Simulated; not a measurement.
# HfHO2: the cost of one run

Program: an electronic-structure code. Level of theory: DFT PBE, scalar-relativistic, plane waves, PAW. These are calculated values, not measurements.

**1. The structure to begin with**

Symmetry: C2/m, No. 12, monoclinic system. Conventional cell: a = 7.849 Å, b = 3.107 Å, c = 4.532 Å, α = 90.00°, β = 97.60°, γ = 90.00°. Around H (site symmetry 2/m) lie 2 O at 1.21 Å. Au (site symmetry 2/m) is surrounded by 4 O at 2.04 Å. O (site symmetry m) has 1 H at 1.21 Å as nearest neighbours.

Coordinates:

```
H Au O
1.0
     3.92448   -1.55325    0.00000
     3.92448    1.55326    0.00000
    -0.59944    0.00000    4.49228
H Au O
1 1 2
Direct
  0.00000 0.00000 0.50000
  0.50000 0.50000 0.00000
  0.07225 0.07225 0.75350
  0.92775 0.92775 0.24650
```

The structure comes from the Materials Project (structure only).

**2. Substitution of an element, cell strained: Au → Hf, first probe**

What differs from the listed cell: Hf takes all sites of Au, and lengths are scaled by 1.078 as a first guess of the size; strain xx, yy, zz, yz, xz, xy = +2.0, +1.6, +4.2, +0.0, -2.0, +0.0 %; atoms moved by 0.25 Å root mean square, at most 0.35 Å.

File input.yaml:

```yaml
crystal:
  lattice:
    - [4.3151875784, -1.7014603791, -0.0846322643]
    - [4.3151875784, 1.7014603791, -0.0846322643]
    - [-0.755995113, 0.0, 5.0587146422]
  atoms:
    - { symbol: H, position: [0.0, 0.0, 0.5] }
    - { symbol: Hf, position: [0.5, 0.5, 0.0] }
    - { symbol: O, position: [0.1142761581, 0.1142761581, 0.7928077131] }
    - { symbol: O, position: [0.8857238419, 0.8857238419, 0.2071922869] }
basis:
  ecutwfc: 420
kpoints:
  mp_grid: { grid: [6, 6, 4] }
hamiltonian:
  xc: pbe
scf:
  occupations: { method: gaussian, width: 0.1 }
output:
  forces: true
  stress: true
  eigenvalues: true
```

Q: Estimate wall time and peak memory on 1 thread of an x86-64 CPU, shared host.

About 2.4 s, with a peak of 0.44 GiB.
